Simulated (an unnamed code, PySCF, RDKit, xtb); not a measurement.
**Solving C2H2LiO, step by step**

Only the formula C2H2LiO is given (odd number of electrons). Aim: find the structure of lowest free energy at 298.15 K, then its properties.

Plan: many cheap relaxations first (GFN2-xTB), then density-functional screening, relaxation at B3LYP-D3(BJ)/def2-SVP, vibrations and a final energy. The numbers are computed, not measured.

6 further runs of the same task are left out: 1 that didn't finish, 5 set aside as unsound or not needed.

## Step 1: Possible bonding patterns

A program enumerates the bonding patterns with one Lewis structure each (two rings at most, one unusual centre or charged pair), with their diastereomers. O–O, O–halogen and N–halogen bonds and N–N–N chains are not drawn. That gives 33 candidates.

c004 [Li][CH2][C]=O; c007 [Li][O]C=[CH]; c019 [Li-]1[C]2C[O+]12; c051 [C]#[C][Li-][OH2+]; c072 [Li][O][C]=C; c168 [Li-]1[CH]=[C][OH+]1; c263 [Li][C]O[CH2]; c282 [CH2][C+]1[Li-][O]1; c318 [O][C+]1[Li-][CH2]1; c340 [Li-]1[CH+][CH][O]1; c440 [Li][C]([CH2])=O; c446 [O][C@@H]1[Li-][CH+]1; c469 [Li][C](=[CH])O; c494 [Li]/[CH]=[C]\O; c589 [Li][CH]O[CH]; c590 [CH]=[C]1[Li-][OH+]1; c597 [Li]/[C]=C/O; c600 [LiH-][OH+]C#[C]; c645 [LiH-][O+]1[C]=C1; c648 [Li-]1[CH2][C]=[O+]1; c748 O[C]1[Li-][CH+]1; c765 C=[C+][Li-][O]; c770 [Li][C]1CO1; c782 [Li]/[CH]=[C]/O; c808 [LiH-][O+]=C=[CH]; c845 [Li-]1[CH]O[CH+]1; c865 [CH2+][Li-][C]=O; c901 [Li-]1[C]=C[OH+]1; c914 [CH]=[C+][Li-][OH]; c916 [Li][CH]C=O; c944 [Li][C@@H]1[CH]O1; c953 [Li-]1[C@@H]2[CH][O+]12; c967 [Li]/[C]=C\O.

Candidates are built by distance geometry, with a force field where one applies, in up to four conformers (letters a to d). 16 starts with atoms placed at random are added, to find patterns that the rules miss.

## Step 2: Cheap relaxation of all starts

All 52 starts are relaxed the same way. One of them, c420 (atoms placed at random), in full:

start.xyz

```xyz
6
c420
C      0.077200    -1.432670     0.543250
C      0.667500     0.005570     1.131970
Li    -1.275110    -1.263690    -0.946780
O     -1.685400     1.159140    -0.799050
H     -0.173470    -0.148750     0.483640
H      0.722330    -1.104850    -1.691580
```

Run with:

```
$ xtb start.xyz --gfn 2 --opt --uhf 1
```

The program printed, shortened:

```text
* xtb version 6.7.1
[...]
          :  # basis functions                  18          :
[...]
          :  # electrons                        17          :
[...]
          :  Hamiltonian                  GFN2-xTB          :
[...]
          :  net charge                          0          :
          :  unpaired electrons                  1          :
[...]
   *** convergence criteria satisfied after 39 iterations ***
[...]
   *** GEOMETRY OPTIMIZATION CONVERGED AFTER 79 ITERATIONS ***
[...]
   *** convergence criteria satisfied after 3 iterations ***
[...]
         ::                     SUMMARY                     ::
         :::::::::::::::::::::::::::::::::::::::::::::::::::::
         :: total energy              -9.502863516189 Eh    ::
         :: gradient norm              0.000324099266 Eh/a0 ::
         :: HOMO-LUMO gap              1.592126437821 eV    ::
         ::.................................................::
         :: SCC energy                -9.626083017062 Eh    ::
         :: -> isotropic ES            0.041597161860 Eh    ::
         :: -> anisotropic ES          0.004336535637 Eh    ::
         :: -> anisotropic XC          0.001570496401 Eh    ::
         :: -> dispersion             -0.002027932339 Eh    ::
         :: repulsion energy           0.123219500873 Eh    ::
         :: add. restraining           0.000000000000 Eh    ::
         :: total charge              -0.000000000000 e     ::
         :::::::::::::::::::::::::::::::::::::::::::::::::::::
[...]
         9        1.0000           -0.2373332              -6.4582 (HOMO)
        10                         -0.1788236              -4.8660 (LUMO)
[...]
     #   Z          covCN         q      C6AA      α(0)
     1   6 C        1.913    -0.195    36.789     9.795
     2   6 C        2.592    -0.061    29.515     8.883
     3   3 Li       1.427     0.396    36.372    18.243
     4   8 O        2.308    -0.439    21.557     6.271
     5   1 H        0.804     0.282     0.778     1.386
     6   1 H        0.927     0.016     2.788     2.611
[...]
     #   Z sym  total        # sym  WBO       # sym  WBO       # sym  WBO
 ---------------------------------------------------------------------------
     1   6 C    3.638 --     2 C    2.359     6 H    0.955     3 Li   0.213
     2   6 C    3.722 --     1 C    2.359     4 O    0.909     3 Li   0.432
     3   3 Li   0.922 --     2 C    0.432     4 O    0.251     1 C    0.213
     4   8 O    2.162 --     2 C    0.909     5 H    0.889     3 Li   0.251
     5   1 H    0.920 --     4 O    0.889
     6   1 H    1.000 --     1 C    0.955
 ---------------------------------------------------------------------------
[...]
molecular dipole:
                 x           y           z       tot (Debye)
 q only:        0.284       1.237       0.311
   full:        0.021       1.596       0.567       4.306
molecular quadrupole (traceless):
[...]
          | TOTAL ENERGY               -9.502863516189 Eh   |
          | GRADIENT NORM               0.000324099266 Eh/α |
          | HOMO-LUMO GAP               1.592126437821 eV   |
           -------------------------------------------------
[...]
```

## Step 3: What the search left

51 of the 52 relaxations converged; 28 ended on a minimum already found. 23 distinct structures remain, the lowest 22 here:

```tsv
label	start	SMILES after	spin	energy (kcal/mol)	note
c072b	drawn	[Li][O][C]=C	doublet	0.0	
c562	random and drawn	[CH2][C]1[Li][O]1 ‡	doublet	0.3	
c072a	drawn	[CH2][C]1[Li][O]1 ‡	doublet	0.3	bonds changed
c865a	drawn and random	[CH2][C]1[Li][O]1 ‡	doublet	2.8	bonds changed
c808a	drawn	[LiH][O][C][CH] ‡	doublet	5.1	
c007a	drawn	[CH]1[Li]2[O][CH]12 ‡	doublet	13.0	bonds changed
c837	random and drawn	[Li][O]C=[CH]	doublet	19.0	
c739	random and drawn	[Li]1[C]2[CH2][O]12 ‡	doublet	33.0	
c168a	drawn	[CH]1[Li]2[OH][C]12 ‡	doublet	33.0	bonds changed
c420	random and drawn	[CH][C]1[Li][OH]1 ‡	doublet	38.7	
c901a	drawn and random	[Li]1[C][CH][OH]1 ‡	doublet	42.6	
c890	random	[Li]1[CH]2[CH][O]12 ‡	doublet	43.4	
c953a	drawn	[Li]1[CH]2[CH][O]12 ‡	doublet	43.7	
c597a	drawn	[Li]/[C]=C/O	doublet	45.7	
c782a	drawn	[OH][C]1[Li][CH]1 ‡	doublet	47.4	bonds changed
c994	random	[LiH][C][C][OH] ‡	doublet	49.2	
c469a	drawn	[OH][C]1[Li][CH]1 ‡	doublet	50.1	bonds changed
c645a	drawn	[LiH]1[C]2[CH][O]12 ‡	doublet	60.7	bonds changed
c589a	drawn	[Li]1[CH][O][CH]1 ‡	doublet	66.7	bonds changed
c018	random	[OH2][Li]1[C][C]1 ‡	doublet	66.7	
c051a	drawn	[C][C][Li][OH2] ‡	doublet	68.6	
c015	random	[CH][O]1[Li][CH]1 ‡	doublet	82.6
```

‡ marks the bonded skeleton alone, with all bonds drawn single: no Lewis structure was assigned that passes a check against the bond lengths.

GFN2-xTB has no spin polarisation, so it can't rank spin states and is rough for open shells.

## Step 4: Second filter: single points

A choice of the minima (the low ones first, few conformers of a pattern, up to a cap) and the lowest that fell apart get a single point at r2SCAN-D4/def2-SVP on the tight-binding geometry, and one at HF/STO-3G for comparison. The first, c072b:

input.yaml

```yaml
crystal:
  periodic: [false, false, false]
  atoms:
    - {symbol: C, position_ang: [0.244086, -0.191239, 0.450487]}
    - {symbol: C, position_ang: [-0.907774, -0.704438, 0.795321]}
    - {symbol: Li, position_ang: [0.971520, -0.038376, -2.225647]}
    - {symbol: O, position_ang: [0.907836, 0.045688, -0.595284]}
    - {symbol: H, position_ang: [-1.598388, -1.079568, 0.030072]}
    - {symbol: H, position_ang: [-1.225394, -0.781559, 1.817646]}
basis:
  gaussian: {orbitals: def2-SVP}
magnetization: {spin_polarized: true, initial_magnetization: 1}
hamiltonian: {xc: r2scan, dispersion: d4}
scf: {lower_state_search: "off"}
```

Run with:

```
$ dft run input.yaml --threads 1 --pin off --max-ram 2610MiB --events-out events.jsonl --progress --plain --runs-dir runs
```

The program printed, shortened:

```text
Warning: RAYON_NUM_THREADS=1 ignored (pool sized by the plan → 1); use --threads N
Functional definition: r2SCAN
  name "r2SCAN"
[...]
711 factors; their error is unknown
[...]
mean field -4351.09492870 eV, -159.8997893515 hartree, gradient 4.3e-6 eV, S^2 0.759460; 0 other end points of the search recorded, 0 dependent functions left out
reference -4351.09496896 eV, -159.8997908311 hartree; 13, 12 occupied and 48, 49 virtual orbitals, 711 factors
Total energy: -4351.11400056 eV, -159.9004902296 hartree
Checks for a lower state left out: stability, starts, cluster_reference, orbital_swaps, neighbouring_geometries, increment
```

Wall time 5.1 s (1 thread of Intel Xeon at 2.50GHz (Skylake/Cascade Lake), shared host).

Relative energies in kcal/mol, each column from its lowest structure that stays in one piece:

```tsv
label	SMILES	spin	GFN2-xTB	HF/STO-3G	r2SCAN-D4/def2-SVP
c072b	[Li][O][C]=C	doublet	0.0	15.2	0.0
c072a	[CH2][C]1[Li][O]1 ‡	doublet	0.3	30.6	3.6
c562	[CH2][C]1[Li][O]1 ‡	doublet	0.3	33.3	3.6
c007a	[CH]1[Li]2[O][CH]12 ‡	doublet	13.0	0.0	4.8
c837	[Li][O]C=[CH]	doublet	19.0	15.7	15.5
c808a	[LiH][O][C][CH] ‡	doublet	5.1	47.8	44.4
```

‡ marks the bonded skeleton alone, with all bonds drawn single: no Lewis structure was assigned that passes a check against the bond lengths.

Measured from c072b, GFN2-xTB misplaces c808a by 39 kcal/mol against r2SCAN-D4/def2-SVP, so minima dropped on its energies alone could hide the lowest isomer.

## Step 5: Refinement at B3LYP-D3(BJ)/def2-SVP

5 candidates are relaxed at B3LYP-D3(BJ)/def2-SVP (chosen among the lowest in one piece). The first, c072b:

input.yaml

```yaml
crystal:
  periodic: [false, false, false]
  atoms:
    - symbol: C
      position_ang: [0.244086, -0.191239, 0.450487]
    - symbol: C
      position_ang: [-0.907774, -0.704438, 0.795321]
    - symbol: Li
      position_ang: [0.971520, -0.038376, -2.225647]
    - symbol: O
      position_ang: [0.907836, 0.045688, -0.595284]
    - symbol: H
      position_ang: [-1.598388, -1.079568, 0.030072]
    - symbol: H
      position_ang: [-1.225394, -0.781559, 1.817646]
basis:
  gaussian: {orbitals: def2-SVP}
relax: {f_tol: 0.003}
magnetization: {spin_polarized: true, initial_magnetization: 1}
hamiltonian: {xc: {name: B3LYP}, dispersion: d3bj}
```

Run with:

```
$ dft run input.yaml --threads 1 --pin off --max-ram 2610MiB --events-out events.jsonl --progress --plain --runs-dir runs
```

The program printed:

```text
Warning: RAYON_NUM_THREADS=1 ignored (pool sized by the plan → 1); use --threads N
The last accepted step is kept in runs//last_step.txt (removed where the run ends without a failure and the disk answers)
Functional definition: B3LYP
  name "B3LYP"
  parameter a0 = 0.2
  parameter ax = 0.72
  parameter ac = 0.81
  exchange = (1 - a0 - ax)*slater_x + ax*b88_x + a0*exact_x
  correlation = (1 - ac)*vwn_rpa_c + ac*lyp_c
722 factors; integrals over basis functions are off by at most 3.1e-4 eV
mean field evaluation 1: about -4346.4691 eV, gradient 4.0e1 eV
mean field evaluation 2: about -4307.8557 eV, gradient 8.4e1 eV
mean field evaluation 4: about -4353.2859 eV, gradient 8.9e0 eV
mean field evaluation 8: about -4353.7637 eV, gradient 3.2e-1 eV
mean field evaluation 16: about -4353.7647 eV, gradient 3.1e-4 eV
mean field -4353.76474161 eV, -159.9979031663 hartree, gradient 5.8e-5 eV, S^2 0.755650; 3 other end points of the search recorded, 0 dependent functions left out
the calculation of the forces begins
reference -4353.76501411 eV, -159.9979131807 hartree; 13, 12 occupied and 48, 49 virtual orbitals, 722 factors
relax step   1: F+E_penalty+E_count = -4353.91884830 eV  Δ(F+E_penalty+E_count) = +0.000e0 eV  max|allowed force component| = 1.443e0 eV/Å  Δτ_max = 0.0000 Å  (56 SCF iters, accepted)
these checks for a lower state are left out or cut short: starts, cluster_reference, orbital_swaps, neighbouring_geometries, increment
722 factors; integrals over basis functions are off by at most 3.3e-4 eV
mean field evaluation 32: about -4353.8200 eV, gradient 3.3e-4 eV
mean field -4353.82003247 eV, -159.9999350681 hartree, gradient 1.7e-5 eV, S^2 0.756058; 0 other end points of the search recorded, 0 dependent functions left out
the calculation of the forces begins
reference -4353.82030914 eV, -159.9999452356 hartree; 13, 12 occupied and 48, 49 virtual orbitals, 722 factors
relax step   2: F+E_penalty+E_count = -4353.97265806 eV  Δ(F+E_penalty+E_count) = -5.381e-2 eV  max|allowed force component| = 5.466e-1 eV/Å  Δτ_max = 0.0472 Å  (36 SCF iters, accepted)
these checks for a lower state are left out or cut short: starts, cluster_reference, orbital_swaps, neighbouring_geometries, increment
722 factors; integrals over basis functions are off by at most 3.5e-4 eV
mean field -4353.85084524 eV, -160.0010674164 hartree, gradient 1.4e-5 eV, S^2 0.756361; 0 other end points of the search recorded, 0 dependent functions left out
the calculation of the forces begins
reference -4353.85112507 eV, -160.0010777000 hartree; 13, 12 occupied and 48, 49 virtual orbitals, 722 factors
relax step   3: F+E_penalty+E_count = -4354.00187571 eV  Δ(F+E_penalty+E_count) = -2.922e-2 eV  max|allowed force component| = 4.030e-1 eV/Å  Δτ_max = 0.0692 Å  (36 SCF iters, accepted)
[... 5 lines left out ...]
relax step   4: F+E_penalty+E_count = -4354.02867935 eV  Δ(F+E_penalty+E_count) = -2.680e-2 eV  max|allowed force component| = 4.476e-1 eV/Å  Δτ_max = 0.1216 Å  (33 SCF iters, accepted)
[... 5 lines left out ...]
relax step   5: F+E_penalty+E_count = -4354.07297248 eV  Δ(F+E_penalty+E_count) = -4.429e-2 eV  max|allowed force component| = 3.738e-1 eV/Å  Δτ_max = 0.1552 Å  (36 SCF iters, accepted)
[... 5 lines left out ...]
relax step   6: F+E_penalty+E_count = -4354.07877396 eV  Δ(F+E_penalty+E_count) = -5.801e-3 eV  max|allowed force component| = 2.641e-1 eV/Å  Δτ_max = 0.0624 Å  (35 SCF iters, accepted)
[... 6 lines left out ...]
relax step   7: F+E_penalty+E_count = -4354.08115099 eV  Δ(F+E_penalty+E_count) = -2.377e-3 eV  max|allowed force component| = 6.322e-2 eV/Å  Δτ_max = 0.0830 Å  (35 SCF iters, accepted)
[... 5 lines left out ...]
relax step   8: F+E_penalty+E_count = -4354.08194063 eV  Δ(F+E_penalty+E_count) = -7.896e-4 eV  max|allowed force component| = 1.956e-2 eV/Å  Δτ_max = 0.0365 Å  (35 SCF iters, accepted)
[... 5 lines left out ...]
relax step   9: F+E_penalty+E_count = -4354.08195454 eV  Δ(F+E_penalty+E_count) = -1.391e-5 eV  max|allowed force component| = 8.014e-3 eV/Å  Δτ_max = 0.0027 Å  (28 SCF iters, accepted)
these checks for a lower state are left out or cut short: starts, cluster_reference, orbital_swaps, neighbouring_geometries, increment
722 factors; integrals over basis functions are off by at most 3.8e-4 eV
mean field -4353.93576961 eV, -160.0041883296 hartree, gradient 1.6e-5 eV, S^2 0.756220; 0 other end points of the search recorded, 0 dependent functions left out
the calculation of the forces begins
reference -4353.93603674 eV, -160.0041981463 hartree; 13, 12 occupied and 48, 49 virtual orbitals, 722 factors
relax step  10: F+E_penalty+E_count = -4354.08195582 eV  Δ(F+E_penalty+E_count) = -1.283e-6 eV  max|allowed force component| = 1.795e-3 eV/Å  Δτ_max = 0.0002 Å  (23 SCF iters, accepted)
722 factors; integrals over basis functions are off by at most 3.8e-4 eV
mean field evaluation 96: about -4353.9122 eV, gradient 3.0e-1 eV
mean field -4353.93576961 eV, -160.0041883296 hartree, gradient 1.6e-5 eV, S^2 0.756220; 1 other end points of the search recorded, 0 dependent functions left out
the calculation of the forces begins
reference -4353.93603674 eV, -160.0041981463 hartree; 13, 12 occupied and 48, 49 virtual orbitals, 722 factors
Total energy: -4354.08222294 eV, -160.0095703902 hartree
Atom 0 at     0.167398    -0.235124     0.334542 Å, force     0.000086    -0.000177    -0.000263 eV/Å
Atom 1 at    -0.960655    -0.724570     0.859092 Å, force     0.001042     0.000067    -0.001795 eV/Å
Atom 2 at     1.407332     0.164004    -2.239590 Å, force     0.000013     0.000007     0.000040 eV/Å
Atom 3 at     0.657524    -0.087677    -0.831399 Å, force    -0.000737    -0.000076     0.001030 eV/Å
Atom 4 at    -1.751433    -1.138240     0.212008 Å, force    -0.000363    -0.000115    -0.000083 eV/Å
Atom 5 at    -1.128281    -0.727886     1.937942 Å, force    -0.000041     0.000295     0.001071 eV/Å
Dipole moment:     0.758849     0.262171    -1.317430 e Å
```

Run time: 76 s. Hardware: 1 thread of Intel Xeon at 2.50GHz (Skylake/Cascade Lake), shared host.

Energy change by step (eV): 0.0000, -0.0538, -0.0830, -0.1098, -0.1541, -0.1599, -0.1623, -0.1631, -0.1631, -0.1631.

After the run. Bond lengths: C1–C2 1.337 Å, C1–O4 1.273 Å, Li3–O4 1.615 Å, C2–H5 1.102 Å, C2–H6 1.092 Å. Angles: C2–C1–O4 136.6°, C1–O4–Li3 174.3°, C1–C2–H5 120.8°, C1–C2–H6 121.2°, H5–C2–H6 118.0°.

## Step 6: After refinement

```tsv
label	spin	r2SCAN-D4/def2-SVP (kcal/mol)	B3LYP-D3(BJ)/def2-SVP, relaxed (kcal/mol)	time	note
c562	doublet	3.6	0.0	1.7 min	rearranged to [CH2]1[Li]2[O][C]12 ‡
c072b	doublet	0.0	4.8	76 s	
c072a	doublet	3.6	4.8	1.7 min	same minimum as c072b
c007a	doublet	4.8	12.2	99 s	
c837	doublet	15.5	22.2	44 s
```

‡ marks the bonded skeleton alone, with all bonds drawn single: no Lewis structure was assigned that passes a check against the bond lengths.

c562: Bond lengths: C1–C2 1.378 Å, C1–Li3 1.999 Å, C2–Li3 2.140 Å, C1–O4 1.252 Å, Li3–O4 1.809 Å, C2–H5 1.108 Å, C2–H6 1.091 Å. Some angles: C1–C2–Li3 65.1°, C2–C1–Li3 76.2°, C2–C1–O4 129.5°, Li3–C1–O4 62.8°, C1–Li3–C2 38.7°, C1–Li3–O4 38.0°, C2–Li3–O4 73.6°, C1–O4–Li3 79.3°, C1–C2–H5 118.5°, C1–C2–H6 121.3°.

c072b: Bond lengths: C1–C2 1.337 Å, C1–O4 1.273 Å, Li3–O4 1.615 Å, C2–H5 1.102 Å, C2–H6 1.092 Å. Angles: C2–C1–O4 136.6°, C1–O4–Li3 174.3°, C1–C2–H5 120.8°, C1–C2–H6 121.2°, H5–C2–H6 118.0°.

c072a: Bond lengths: C1–C2 1.337 Å, C1–O4 1.273 Å, Li3–O4 1.615 Å, C2–H5 1.092 Å, C2–H6 1.102 Å. Angles: C2–C1–O4 136.7°, C1–O4–Li3 174.2°, C1–C2–H5 121.2°, C1–C2–H6 120.9°, H5–C2–H6 117.9°.

c007a: Bond lengths: C1–C2 1.411 Å, C1–Li3 2.177 Å, C2–Li3 1.994 Å, C1–O4 1.279 Å, Li3–O4 1.851 Å, C1–H5 1.117 Å, C2–H6 1.098 Å. Some angles: C1–C2–Li3 77.4°, C2–C1–Li3 63.3°, C2–C1–O4 119.7°, Li3–C1–O4 58.0°, C1–Li3–C2 39.2°, C1–Li3–O4 35.9°, C2–Li3–O4 74.4°, C1–O4–Li3 86.1°, C1–C2–H6 116.5°, Li3–C2–H6 166.0°.

## Step 7: Are they minima? Harmonic frequencies

The lowest few in one piece go on as finalists (c837 drops out). Harmonic vibrations at B3LYP-D3(BJ)/def2-SVP test each finalist and give the zero-point energy and the thermal terms. The first, c562:

input.yaml

```yaml
crystal:
  periodic: [false, false, false]
  atoms:
    - {symbol: C, position_ang: [0.548768, 0.036068, 0.622832]}
    - {symbol: C, position_ang: [-0.440606, 0.968563, 0.401183]}
    - {symbol: Li, position_ang: [1.331159, 1.242068, -0.766820]}
    - {symbol: O, position_ang: [1.362098, -0.470190, -0.183246]}
    - {symbol: H, position_ang: [-0.956428, 0.970347, -0.579862]}
    - {symbol: H, position_ang: [-0.986541, 1.422563, 1.229373]}
basis:
  gaussian:
    orbitals: def2-SVP
magnetization:
  spin_polarized: true
  initial_magnetization: 1
hamiltonian:
  xc: {name: B3LYP}
  dispersion: d3bj
scf:
  lower_state_search: "off"
phonons: {}
```

Run with:

```
$ dft run input.yaml --threads 1 --pin off --max-ram 2610MiB --events-out events.jsonl --progress --plain --runs-dir runs
```

The program printed, shortened:

```text
Warning: RAYON_NUM_THREADS=1 ignored (pool sized by the plan → 1); use --threads N
[... 2 set-up lines as earlier in the session ...]
[...]
725 factors; integrals over basis functions are off by at most 2.0e-4 eV
[...]
mean field -4354.13124612 eV, -160.0113719588 hartree, gradient 5.1e-6 eV, S^2 0.754175; 0 other end points of the search recorded, 0 dependent functions left out
[...]
reference -4354.13152206 eV, -160.0113820992 hartree; 13, 12 occupied and 48, 49 virtual orbitals, 725 factors
[...]
725 factors; integrals over basis functions are off by at most 2.0e-4 eV
mean field -4354.13109265 eV, -160.0113663190 hartree, gradient 2.0e-6 eV, S^2 0.754169; 0 other end points of the search recorded, 0 dependent functions left out
[...]
reference -4354.13136849 eV, -160.0113764557 hartree; 13, 12 occupied and 48, 49 virtual orbitals, 725 factors
[...]
725 factors; integrals over basis functions are off by at most 2.0e-4 eV
[...]
reference -4354.13143980 eV, -160.0113790764 hartree; 13, 12 occupied and 48, 49 virtual orbitals, 725 factors
Total energy: -4354.29229396 eV, -160.0172903576 hartree
Atom 0 at     0.548768     0.036068     0.622832 Å, force    -0.000256     0.000869    -0.000753 eV/Å
Atom 1 at    -0.440606     0.968563     0.401183 Å, force     0.000901    -0.000383     0.000086 eV/Å
Atom 2 at     1.331159     1.242068    -0.766820 Å, force    -0.000511    -0.000635     0.000682 eV/Å
Atom 3 at     1.362098    -0.470190    -0.183246 Å, force     0.000123     0.000092     0.000020 eV/Å
Atom 4 at    -0.956428     0.970347    -0.579862 Å, force    -0.000147     0.000077     0.000124 eV/Å
Atom 5 at    -0.986541     1.422563     1.229373 Å, force    -0.000110    -0.000020    -0.000159 eV/Å
Dipole moment:     0.281237     0.742533    -0.563569 e Å
Vibrations: 311.25 397.39 528.11 619.92 637.05 749.84 1009.21 1187.62 1431.12 1669.53 2993.74 3224.35 cm⁻¹, zero-point energy 0.914950 eV
Checks for a lower state left out: stability, starts, cluster_reference, orbital_swaps, neighbouring_geometries, increment
```

Run time: 2.8 min. Hardware: 1 thread of Intel Xeon at 2.50GHz (Skylake/Cascade Lake), shared host.

## Step 8: Thermal terms of the finalists

At 298.15 K and 1 atm, ideal gas, rigid rotor and harmonic oscillator:

```tsv
label	SMILES	spin	point group	lowest mode (cm⁻¹)	zero-point (kcal/mol)	G − E (kcal/mol)
c562	[CH2]1[Li]2[O][C]12 ‡	doublet	C1	311	21.1	4.3
c072b	[Li][O][C]=C	doublet	Cs	132	20.8	4.0
c007a	[CH]1[Li]2[O][CH]12 ‡	doublet	C1	166	20.6	3.6
```

Chiral structures get −RT ln 2 for their mirror image.

‡ marks the bonded skeleton alone, with all bonds drawn single: no Lewis structure was assigned that passes a check against the bond lengths.

(Continued in part 2 of 2.)
